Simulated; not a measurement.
# RbB2Ru: a trial structure relaxed

Where does this trial cell of RbB2Ru go when cell and atoms are let free?

Program: an electronic-structure code. Level of theory: DFT PBE, scalar-relativistic, plane waves, PAW. These are calculated values, not measurements.

**1. The system as given**

The structure is hexagonal, space group P6/mmm (No. 191). The conventional cell has a = 4.226 Å, b = 4.226 Å, c = 4.676 Å, α = 90.00°, β = 90.00°, γ = 120.00°. Around Rb (site symmetry 6/mmm) lie 2 Ru at 2.34 Å. B (site symmetry -6m2) has 3 B at 2.44 Å and 3 Ru at 2.44 Å as nearest neighbours. Ru (site symmetry 6/mmm) is surrounded by 2 Rb at 2.34 Å and 6 B at 2.44 Å.

As a file:

```
Rb B Ru
1.0
     4.22633    0.00000    0.00000
    -2.11316    3.66011    0.00000
     0.00000    0.00000    4.67638
Rb B Ru
1 2 1
Direct
  0.00000 0.00000 0.00000
  0.33333 0.66667 0.50000
  0.66667 0.33333 0.50000
  0.00000 0.00000 0.50000
```

A structure generator made this guess: random cell by space group and Wyckoff sites (P6/mmm, No. 191). Its size is a rough estimate.

**2. The guess as it stands, on a coarse mesh**

input.yaml

```yaml
crystal:
  lattice:
    - [4.22632722, 0.0, 0.0]
    - [-2.11316361, 3.66010673, 0.0]
    - [0.0, 0.0, 4.67638164]
  atoms:
    - { symbol: Rb, position: [0.0, 0.0, 0.0] }
    - { symbol: B, position: [0.33333333, 0.66666667, 0.5] }
    - { symbol: B, position: [0.66666667, 0.33333333, 0.5] }
    - { symbol: Ru, position: [0.0, 0.0, 0.5] }
basis:
  ecutwfc: 420
kpoints:
  mp_grid: { grid: [6, 6, 4] }
hamiltonian:
  xc: pbe
scf:
  occupations: { method: gaussian, width: 0.1 }
  lower_state_search: "off"
output:
  forces: true
  stress: true
  eigenvalues: true
```

Command:

```sh
$ dft run input.yaml --threads 1 --pin off --max-ram 2560MiB --backend cpu --events-out ev --progress --plain --runs-dir out
```

The log of the run (excerpt; [...] marks lines left out):

```text
Warning: RAYON_NUM_THREADS=1 ignored (pool sized by the plan → 1); use --threads N
[...]
Pseudopotentials: kind: paw
Pseudopotential: Rb, paw, valence charge 9, recommended cutoff 420 eV (normal), Rb.paw
Pseudopotential: B, paw, valence charge 3, recommended cutoff 420 eV (normal), B.paw
Pseudopotential: Ru, paw, valence charge 16, recommended cutoff 420 eV (normal), Ru.paw
Functional definition: PBE
[...]
Crystal: 4 atoms, lattice volume = 72.338 Å³
Basis set: ecut = 420 eV, 1413 PW (Γ), exchange–correlation on 60×60×64 points (8 copies of the dense FFT grid, shifted against one another)
Bands: 20, of which v1, the nominal top of the filled ones, is band 16 counted from 1 (15 counted from 0)
Symmetry: 24 space group operations
Space group: P6/mmm (ITA 191), of the structure as read, at distance tolerance 4.2e-5 Å
k-points: 21 of 144
[...]
SCF iter   1: F=—  HF=-9451.137670 eV  |F-HF|=—  |Δ(HF+E_count)|=         —  Δρ=3.67e-2  dr2=2.32e-1  ethr=1.77e-3  ⟨swp⟩=6.3  Hψ=2198  notcnv=0
[...]
SCF iter   9: F=-9451.101606 eV  HF=-9451.101606 eV  |F-HF|=7.97e-9  |Δ(HF+E_count)|=   6.68e-8  Δρ=4.02e-6  dr2=1.53e-8  ethr=3.23e-10  ⟨swp⟩=6.1  Hψ=1878  notcnv=0
[...]
SCF converged after 9 iterations
Free energy (F): -9451.101606 eV
[...]
E sigma→0 (E₀):  -9451.091141 eV
Entropy (-TS):   -0.020930 eV (-5.232 meV/atom)
Fermi energy:    9.121054 eV
[...]
--- Forces (eV/Å), atoms counted from 1 ---
  atom   1  Rb     0.00000000    -0.00000000     0.00000000
  atom   2  B      0.00000000     0.00000000     0.00000000
  atom   3  B     -0.00000000    -0.00000000     0.00000000
  atom   4  Ru     0.00000000    -0.00000000     0.00000000
[...]
--- Stress (GPa, compression-positive) ---
      -25.069324       0.000000       0.000000
        0.000000     -25.069324       0.000000
        0.000000       0.000000      41.095963
  P = ⅓ Tr σ = -3.0142 GPa (-30.142 kbar)
--- Band table (eV; the first three rows and the last of 21) ---
  k-point 0: bands = ["-63.2071", "-33.5736", "-33.1693", "-33.1693", "-18.5254", "-3.0151", "-2.2502", "-2.2502", "0.0135", "4.9700", "4.9700", "6.8905", "6.8905", "7.2736", "8.0973", "8.1457", "11.3768", "11.8941", "11.8941", "12.7180"]
[...]
```

Run time: 1.7 s. Hardware: 1 thread of Arm Neoverse V2, shared host; peak memory 0.33 GiB.

From the probe: pressure -3.0 GPa, largest force 0.00 eV/Å, gap on this mesh none (metal). A cheap, loose relaxation comes first.

**3. A loose first relaxation**

Changes to input.yaml since step 2:

```diff
@@ -23 +23,6 @@
   eigenvalues: true
+relax:
+  adjacent_minimum: "off"
+  f_tol: 0.04
+  max_steps: 70
+  cell: { stress_tol: 0.4 }
```

Command:

```sh
$ dft run input.yaml --threads 1 --pin off --max-ram 2560MiB --backend cpu --events-out ev --progress --plain --runs-dir out
```

The log of the run:

```text
Warning: RAYON_NUM_THREADS=1 ignored (pool sized by the plan → 1); use --threads N
Engine: dft, aarch64-unknown-linux-gnu
[... 5 set-up lines as earlier in the session ...]
  parameter kappa = 0.804
  parameter beta = 0.06672455060314922
  exchange = pbe_x(kappa = kappa, mu = beta*pi^2/3)
  correlation = pbe_c(beta = beta)
Crystal: 4 atoms, lattice volume = 72.338 Å³
Basis set: ecut = 420 eV, 1413 PW (Γ), exchange–correlation on 60×60×64 points (8 copies of the dense FFT grid, shifted against one another)
Bands: 20, of which v1, the nominal top of the filled ones, is band 16 counted from 1 (15 counted from 0)
[... 2 set-up lines as earlier in the session ...]
k-points: 21 of 144
Non-local potential: Rb, projectors of the file, l = 0: 3, l = 1: 2, l = 2: 2
Non-local potential: B, projectors of the file, l = 0: 2, l = 1: 2, l = 2: 1
Non-local potential: Ru, projectors of the file, l = 0: 3, l = 1: 2, l = 2: 2, l = 3: 1
PAW form: soft (Blöchl's): semilocal exchange-correlation on the pseudo side does not see the compensation charge
PAW one-centre angular grid: Rb, 110 points (default); XC on 64 Gauss nodes
PAW one-centre angular grid: B, 110 points (default); XC on 64 Gauss nodes
PAW one-centre angular grid: Ru, 590 points (default); XC on 64 Gauss nodes
Initial density: superposition of atomic densities (neutral atoms: chi_scale 0, normalization atom), corrected by the library's trained network
Initial wavefunctions: pseudopotential atomic-orbital guess
Functional: x = pbe(κ = 0.804, μ = 0.2195149727645171), c = pbe(β = 0.06672455060314922)
SCF iter   1: F=—  HF=-9451.137679 eV  |F-HF|=—  |Δ(HF+E_count)|=         —  Δρ=3.67e-2  dr2=2.32e-1  ethr=1.77e-3  ⟨swp⟩=6.3  Hψ=2202  notcnv=0
preconditioner: auto → LDOS  [metal: Δε(μ)=0.009 eV  Ē_g=8.058 eV  σ=0.100 eV  W_gap=0.05  n_scr=20 (ndim 8)  ℏωp=20.0 eV  f_vac=0.012  D(μ)=5.07/eV (n_scr^D=58)  β→1.0]
SCF iter   2: F=—  HF=-9451.108017 eV  |F-HF|=—  |Δ(HF+E_count)|=   2.97e-2  Δρ=1.14e-2  dr2=1.61e-1  ethr=7.50e-4  ⟨swp⟩=2.0  Hψ=678  notcnv=0
SCF iter   3: F=—  HF=-9451.100255 eV  |F-HF|=—  |Δ(HF+E_count)|=   7.76e-3  Δρ=4.63e-3  dr2=1.68e-2  ethr=5.19e-4  ⟨swp⟩=1.0  Hψ=418  notcnv=0
SCF iter   4: F=—  HF=-9451.101694 eV  |F-HF|=—  |Δ(HF+E_count)|=   1.44e-3  Δρ=2.50e-3  dr2=3.07e-3  ethr=5.42e-5  ⟨swp⟩=2.2  Hψ=683  notcnv=0
SCF iter   5: F=—  HF=-9451.101383 eV  |F-HF|=—  |Δ(HF+E_count)|=   3.10e-4  Δρ=1.08e-3  dr2=2.25e-4  ethr=9.89e-6  ⟨swp⟩=1.2  Hψ=476  notcnv=0
SCF iter   6: F=—  HF=-9451.101596 eV  |F-HF|=—  |Δ(HF+E_count)|=   2.13e-4  Δρ=3.82e-4  dr2=9.93e-5  ethr=7.25e-7  ⟨swp⟩=2.5  Hψ=680  notcnv=0
SCF iter   7: F=—  HF=-9451.101606 eV  |F-HF|=—  |Δ(HF+E_count)|=   1.05e-5  Δρ=1.08e-4  dr2=7.60e-6  ethr=3.20e-7  ⟨swp⟩=2.4  Hψ=608  notcnv=0
SCF iter   8: F=—  HF=-9451.101606 eV  |F-HF|=—  |Δ(HF+E_count)|=   4.03e-7  Δρ=2.34e-5  dr2=5.07e-7  ethr=2.45e-8  ⟨swp⟩=1.5  Hψ=560  notcnv=0
SCF iter   9: F=-9451.101606 eV  HF=-9451.101606 eV  |F-HF|=7.67e-9  |Δ(HF+E_count)|=   6.68e-8  Δρ=4.04e-6  dr2=1.51e-8  ethr=3.23e-10  ⟨swp⟩=6.1  Hψ=1879  notcnv=0
SCF 1 converged in 9 iterations: F = -9451.101606 eV  dr2 = 1.51e-8
relax step   1: F+E_penalty+E_count = -9451.10160581 eV  Δ(F+E_penalty+E_count) = +0.000e0 eV  max|allowed force component| = 7.286e-17 eV/Å  Δτ_max = 0.0000 Å  P = -3.014 GPa  Ω = 72.338 Å³  (9 SCF iters, dr2 threshold 1.00e-7 eV, accepted)
Crystal: 4 atoms, lattice volume = 70.522 Å³
Basis set: ecut = 420 eV, 1385 PW (Γ), exchange–correlation on 60×60×64 points (8 copies of the dense FFT grid, shifted against one another)
Initial density: handed on by an earlier stage of this run
Initial wavefunctions: those handed on with the density
iter 1 solved again at ethr=4.55e-4 eV; its pass at ethr=3.10e-3 eV (dr2=1.41e-1 eV) is discarded
SCF iter   1: F=—  HF=-9452.800733 eV  |F-HF|=—  |Δ(HF+E_count)|=         —  Δρ=1.46e-2  dr2=1.40e-1  ethr=4.55e-4  ⟨swp⟩=1.0  Hψ=2789  notcnv=0
preconditioner: auto → LDOS  [insulator: Δε(μ)=0.322 eV  Ē_g=8.231 eV  σ=0.100 eV  W_gap=0.89  n_scr=20 (ndim 8)  ℏωp=20.3 eV  f_vac=0.036  D(μ)=1.20/eV (n_scr^D=2)  ε∞_Penn≈7.1  β→1.0]
SCF iter   2: F=—  HF=-9452.792654 eV  |F-HF|=—  |Δ(HF+E_count)|=   8.08e-3  Δρ=1.25e-2  dr2=1.50e-1  ethr=4.51e-4  ⟨swp⟩=2.0  Hψ=776  notcnv=0
SCF iter   3: F=—  HF=-9452.771874 eV  |F-HF|=—  |Δ(HF+E_count)|=   2.08e-2  Δρ=2.36e-3  dr2=5.12e-3  ethr=4.51e-4  ⟨swp⟩=2.2  Hψ=751  notcnv=0  defer=1
SCF iter   4: F=—  HF=-9452.771219 eV  |F-HF|=—  |Δ(HF+E_count)|=   6.56e-4  Δρ=6.45e-4  dr2=2.09e-4  ethr=1.65e-5  ⟨swp⟩=2.0  Hψ=646  notcnv=0  defer=1
SCF iter   5: F=—  HF=-9452.771170 eV  |F-HF|=—  |Δ(HF+E_count)|=   4.84e-5  Δρ=1.87e-4  dr2=1.43e-5  ethr=6.74e-7  ⟨swp⟩=2.0  Hψ=626  notcnv=0  defer=1
SCF iter   6: F=-9452.771173 eV  HF=-9452.771173 eV  |F-HF|=7.12e-8  |Δ(HF+E_count)|=   2.96e-6  Δρ=2.85e-5  dr2=2.84e-7  ethr=1.29e-9  ⟨swp⟩=5.0  Hψ=2238  notcnv=0
SCF 2 converged in 6 iterations: F = -9452.771173 eV  dr2 = 2.84e-7
relax step   2: F+E_penalty+E_count = -9452.77117308 eV  Δ(F+E_penalty+E_count) = -1.670e0 eV  max|allowed force component| = 3.701e-17 eV/Å  Δτ_max = 0.0000 Å  P = -4.736 GPa  Ω = 70.522 Å³  energy of the carried Pulay correction = +5.678e-4 eV  (6 SCF iters, dr2 threshold 4.00e-7 eV, accepted)
Crystal: 4 atoms, lattice volume = 66.718 Å³
Basis set: ecut = 420 eV, 1325 PW (Γ), exchange–correlation on 60×60×64 points (8 copies of the dense FFT grid, shifted against one another)
iter 1 solved again at ethr=1.07e-3 eV; its pass at ethr=3.10e-3 eV (dr2=3.33e-1 eV) is discarded
SCF iter   1: F=—  HF=-9454.332439 eV  |F-HF|=—  |Δ(HF+E_count)|=         —  Δρ=1.74e-2  dr2=3.32e-1  ethr=1.07e-3  ⟨swp⟩=1.0  Hψ=2745  notcnv=0
preconditioner: auto → LDOS  [metal: Δε(μ)=0.041 eV  Ē_g=8.588 eV  σ=0.100 eV  W_gap=0.23  n_scr=20 (ndim 8)  ℏωp=20.8 eV  f_vac=0.027  D(μ)=0.74/eV (n_scr^D=2)  β→1.0]
SCF iter   2: F=—  HF=-9454.366030 eV  |F-HF|=—  |Δ(HF+E_count)|=   3.36e-2  Δρ=2.25e-2  dr2=5.27e-1  ethr=1.07e-3  ⟨swp⟩=2.2  Hψ=735  notcnv=0
SCF iter   3: F=—  HF=-9454.282022 eV  |F-HF|=—  |Δ(HF+E_count)|=   8.40e-2  Δρ=3.70e-3  dr2=1.45e-2  ethr=1.07e-3  ⟨swp⟩=2.1  Hψ=740  notcnv=0  defer=1
SCF iter   4: F=—  HF=-9454.279537 eV  |F-HF|=—  |Δ(HF+E_count)|=   2.48e-3  Δρ=4.81e-4  dr2=7.81e-5  ethr=4.66e-5  ⟨swp⟩=2.0  Hψ=610  notcnv=0  defer=1
SCF iter   5: F=—  HF=-9454.279438 eV  |F-HF|=—  |Δ(HF+E_count)|=   9.88e-5  Δρ=1.05e-4  dr2=1.09e-5  ethr=2.52e-7  ⟨swp⟩=2.1  Hψ=659  notcnv=0  defer=1
SCF iter   6: F=-9454.279437 eV  HF=-9454.279437 eV  |F-HF|=1.29e-7  |Δ(HF+E_count)|=   1.36e-6  Δρ=1.37e-5  dr2=1.96e-7  ethr=1.29e-9  ⟨swp⟩=5.9  Hψ=2138  notcnv=0
SCF 3 converged in 6 iterations: F = -9454.279437 eV  dr2 = 1.96e-7
relax step   3: F+E_penalty+E_count = -9454.27943700 eV  Δ(F+E_penalty+E_count) = -1.508e0 eV  max|allowed force component| = 2.591e-16 eV/Å  Δτ_max = 0.0000 Å  P = -0.820 GPa  Ω = 66.718 Å³  energy of the carried Pulay correction = +1.958e-3 eV  (6 SCF iters, dr2 threshold 4.00e-7 eV, accepted)
[... from here on, the SCF cycles and remarks between the steps are left out ...]
relax step   4: F+E_penalty+E_count = -9454.99230857 eV  Δ(F+E_penalty+E_count) = -7.129e-1 eV  max|allowed force component| = 1.110e-16 eV/Å  Δτ_max = 0.0000 Å  P = +4.182 GPa  Ω = 65.035 Å³  energy of the carried Pulay correction = +2.533e-3 eV  (6 SCF iters, dr2 threshold 4.00e-7 eV, accepted)
relax step   5: F+E_penalty+E_count = -9455.29051742 eV  Δ(F+E_penalty+E_count) = -2.982e-1 eV  max|allowed force component| = 2.591e-16 eV/Å  Δτ_max = 0.0000 Å  P = +3.324 GPa  Ω = 66.612 Å³  energy of the carried Pulay correction = +1.752e-3 eV  (6 SCF iters, dr2 threshold 4.00e-7 eV, accepted)
relax step   6: F+E_penalty+E_count = -9455.43241456 eV  Δ(F+E_penalty+E_count) = -1.419e-1 eV  max|allowed force component| = 1.110e-16 eV/Å  Δτ_max = 0.0000 Å  P = +1.362 GPa  Ω = 68.910 Å³  energy of the carried Pulay correction = +6.964e-4 eV  (6 SCF iters, dr2 threshold 4.00e-7 eV, accepted)
relax step   7: F+E_penalty+E_count = -9455.46485334 eV  Δ(F+E_penalty+E_count) = -3.244e-2 eV  max|allowed force component| = 2.914e-16 eV/Å  Δτ_max = 0.0000 Å  P = -0.794 GPa  Ω = 71.353 Å³  energy of the carried Pulay correction = -3.923e-4 eV  (5 SCF iters, dr2 threshold 4.00e-7 eV, accepted)
relax step   8: F+E_penalty+E_count = -9455.46779409 eV  Δ(F+E_penalty+E_count) = -2.941e-3 eV  max|allowed force component| = 1.480e-16 eV/Å  Δτ_max = 0.0000 Å  P = +0.249 GPa  Ω = 70.542 Å³  energy of the carried Pulay correction = -4.995e-5 eV  (5 SCF iters, dr2 threshold 4.00e-7 eV, accepted)
relax step   9: F+E_penalty+E_count = -9455.58060720 eV  Δ(F+E_penalty+E_count) = -1.128e-1 eV  max|allowed force component| = 1.110e-16 eV/Å  Δτ_max = 0.0000 Å  P = +2.106 GPa  Ω = 70.542 Å³  stress off target by 5.35e0 GPa  SCF on the basis re-selected at this cell (its energy is not comparable with the rows above)  (7 SCF iters)
relax step  10: F+E_penalty+E_count = -9455.63032016 eV  Δ(F+E_penalty+E_count) = -4.971e-2 eV  max|allowed force component| = 2.591e-16 eV/Å  Δτ_max = 0.0000 Å  P = +1.049 GPa  Ω = 72.507 Å³  energy of the carried Pulay correction = -8.646e-4 eV  (6 SCF iters, dr2 threshold 4.00e-7 eV, accepted)
relax step  11: F+E_penalty+E_count = -9455.64585875 eV  Δ(F+E_penalty+E_count) = -1.554e-2 eV  max|allowed force component| = 3.331e-16 eV/Å  Δτ_max = 0.0000 Å  P = +0.159 GPa  Ω = 74.411 Å³  energy of the carried Pulay correction = -1.676e-3 eV  (6 SCF iters, dr2 threshold 4.00e-7 eV, accepted)
iter 1 solved again at ethr=1.96e-7 eV; its pass at ethr=3.10e-3 eV (dr2=6.07e-5 eV) is discarded
SCF iter   1: F=—  HF=-9455.648143 eV  |F-HF|=—  |Δ(HF+E_count)|=         —  Δρ=1.81e-4  dr2=1.41e-6  ethr=1.96e-7  ⟨swp⟩=3.6  Hψ=3390  notcnv=0
preconditioner: auto → LDOS  [insulator: Δε(μ)=0.113 eV  Ē_g=8.754 eV  σ=0.100 eV  W_gap=0.52  n_scr=22 (ndim 8)  ℏωp=19.7 eV  f_vac=0.020  D(μ)=2.29/eV (n_scr^D=22)  ε∞_Penn≈6.1  β→1.0]
SCF iter   2: F=—  HF=-9455.648347 eV  |F-HF|=—  |Δ(HF+E_count)|=   2.04e-4  Δρ=1.47e-5  dr2=1.53e-7  ethr=4.53e-9  ⟨swp⟩=2.0  Hψ=650  notcnv=0
SCF iter   3: F=—  HF=-9455.648347 eV  |F-HF|=—  |Δ(HF+E_count)|=   1.10e-8  Δρ=7.36e-6  dr2=2.67e-8  ethr=4.93e-10  ⟨swp⟩=2.0  Hψ=686  notcnv=0
SCF iter   4: F=-9455.648347 eV  HF=-9455.648347 eV  |F-HF|=1.35e-9  |Δ(HF+E_count)|=   4.57e-9  Δρ=1.24e-6  dr2=1.65e-9  ethr=8.26e-12  ⟨swp⟩=4.0  Hψ=2022  notcnv=0
SCF 12 converged in 4 iterations: F = -9455.648347 eV  dr2 = 1.65e-9
relax step  12: F+E_penalty+E_count = -9455.64834713 eV  Δ(F+E_penalty+E_count) = -2.488e-3 eV  max|allowed force component| = 2.544e-16 eV/Å  Δτ_max = 0.0000 Å  P = +0.196 GPa  Ω = 74.411 Å³  stress off target by 1.97e-1 GPa  SCF on the basis re-selected at this cell (its energy is not comparable with the rows above)  (4 SCF iters)
basis re-selected at this cell: Δ(F+E_penalty+E_count) = -2.488e-3 eV, ΔP = +0.036 GPa vs the last step (what re-selecting the basis moved, of the pressure what is left beyond the Pulay correction that the steps carried, after the strain that the cell walked since its last selection, with what the two solves' SCF thresholds leave and, on support functions, any second-order correction that the steps lacked; it is no measure of the basis error at this ecutwfc). This SCF's stress stands 1.97e-1 GPa from its target on what of the cell is left free (relax.cell.stress_tol is 4.00e-1 GPa) and its largest allowed force component is 2.54e-16 eV/Å (relax.f_tol is 4.00e-2 eV/Å): within both
SCF converged after 4 iterations
Free energy (F): -9455.648347 eV
Harris-Foulkes:  -9455.648347 eV  (|F-HF|=1.35e-9)
Internal energy: -9455.636931 eV  (E = F + TS)
E sigma→0 (E₀):  -9455.642639 eV
Entropy (-TS):   -0.011416 eV (-2.854 meV/atom)
Fermi energy:    9.422385 eV
--- Per-component energies (eV) ---
  E_band       = -294.495004
  E_kinetic    = 800.789580
  E_local      = -3326.107753  (includes V_loc(G=0)·N_el)
  E_nonlocal   = 541.528138
  E_hartree    = 1202.478806
  E_xc         = -383.692926
  E_vxc        = -450.261956  (∫ρ·V_xc dr)
  E_paw        = -6236.711788  (= ΣΔE_a)
  E_vpaw       = -265.398035  (= ΣTr[D̂ρ^β])
  E_aug_tail   = -0.000176  (compensation charges beyond the density's cutoff)
  E_ewald      = -2053.920811
  E_smearing   = -0.011416  (= −TS)
  E_closure    = -0.000000  (closes the sum)
  Σ components = -9455.648347   (vs F -9455.648347, Δ=0.00e0)
--- Forces (eV/Å), atoms counted from 1 ---
  atom   1  Rb     0.00000000     0.00000000     0.00000000
  atom   2  B      0.00000000     0.00000000     0.00000000
  atom   3  B      0.00000000    -0.00000000     0.00000000
  atom   4  Ru     0.00000000     0.00000000     0.00000000
  max |Σ_I F_I| component: 1.85e-17 eV/Å
--- Stress (GPa, compression-positive) ---
        0.196612       0.000000       0.000000
        0.000000       0.196612       0.000000
        0.000000       0.000000       0.194038
  P = ⅓ Tr σ = 0.1958 GPa (1.958 kbar)
--- Band table (eV; the first three rows and the last of 21) ---
  k-point 0: bands = ["-62.5000", "-32.7386", "-32.7386", "-32.3051", "-19.2906", "-3.2838", "-2.9552", "-2.9552", "-1.3637", "3.5316", "3.5316", "6.4889", "7.3423", "8.5307", "8.5307", "9.7854", "10.9489", "13.8503", "13.8503", "14.3632"]
  k-point 1: bands = ["-62.5000", "-32.7386", "-32.7386", "-32.3051", "-19.2897", "-3.3508", "-2.9558", "-2.9558", "-1.2707", "3.5322", "3.5322", "5.9665", "8.0132", "8.5574", "8.5574", "10.0058", "10.9565", "13.7618", "13.7618", "14.3326"]
  k-point 2: bands = ["-62.5000", "-32.7386", "-32.7386", "-32.3051", "-19.2889", "-3.4128", "-2.9564", "-2.9564", "-1.1820", "3.5328", "3.5328", "5.6625", "8.4831", "8.5845", "8.5845", "10.2631", "10.9642", "13.6749", "13.6749", "14.3023"]
  k-point 20: bands = ["-62.4980", "-32.7695", "-32.7695", "-32.3004", "-19.1329", "-3.7565", "-3.7565", "-3.0610", "2.1123", "2.1123", "4.1066", "6.4637", "6.4637", "7.9273", "7.9273", "9.2140", "12.1177", "12.1177", "12.6967", "13.2362"]
--- Relaxed structure (10 steps of the walk, 10 accepted, 2 SCFs on fresh bases) ---
  F+E_penalty+E_count = -9455.64834713 eV   max|allowed force component| = 2.544e-16 eV/Å   (the final SCF, on the basis selected at the relaxed cell)
  cell:  # Å, volume = 74.4112 Å³
    - [3.682463439587193, 0.0, 0.0]
    - [-1.8412317197935966, 3.189106887189932, 0.0]
    - [0.0, 0.0, 6.336229251916706]
  atoms:
    - { symbol: Rb, position: [-5.337047588662036e-34, -1.9280114489696243e-34, 0.0] }
    - { symbol: B, position: [0.33333333333333326, 0.6666666666666665, 0.49999999999999994] }
    - { symbol: B, position: [0.6666666666666666, 0.33333333333333326, 0.49999999999999994] }
    - { symbol: Ru, position: [1.897756319886336e-34, 1.7128744216148056e-35, 0.49999999999999994] }
```

It took 21 s on 1 thread of Arm Neoverse V2, shared host; peak memory 0.35 GiB.

The steps of the relaxation:

| step | energy from step 1 (eV/cell) | largest force component (eV/Å) | pressure (GPa) | volume (Å³) |
| --- | --- | --- | --- | --- |
| 1 | 0.0000 | 0.0000 | -3.01 | 72.34 |
| 2 | -1.6696 | 0.0000 | -4.74 | 70.52 |
| 3 | -3.1778 | 0.0000 | -0.82 | 66.72 |
| 4 | -3.8907 | 0.0000 | 4.18 | 65.03 |
| 5 | -4.1889 | 0.0000 | 3.32 | 66.61 |
| 6 | -4.3308 | 0.0000 | 1.36 | 68.91 |
| 7 | -4.3632 | 0.0000 | -0.79 | 71.35 |
| 8 | -4.3662 | 0.0000 | 0.25 | 70.54 |
| 9 | -4.4790 | 0.0000 | 2.11 | 70.54 |
| 10 | -4.5287 | 0.0000 | 1.05 | 72.51 |
| 11 | -4.5443 | 0.0000 | 0.16 | 74.41 |
| 12 | -4.5467 | 0.0000 | 0.20 | 74.41 |

Step 1 is the start. Steps 9, 12 each repeat the geometry before them on a plane-wave basis chosen anew, so the energy can jump there without any move.

|  | before | after | change |
| --- | --- | --- | --- |
| a (Å) | 4.226 | 3.682 | -12.9 % |
| b (Å) | 4.226 | 3.682 | -12.9 % |
| c (Å) | 4.676 | 6.336 | +35.5 % |
| volume (Å³/atom) | 18.08 | 18.60 | +2.9 % |
| shortest distance (Å) | 2.338 | 2.126 | -9.1 % |
| space group (0.01 Å) | P6/mmm | P6/mmm | same |

The run keeps the 24 symmetry operations of the start, so it could not have lowered the symmetry.

[end of part 1 of 2]
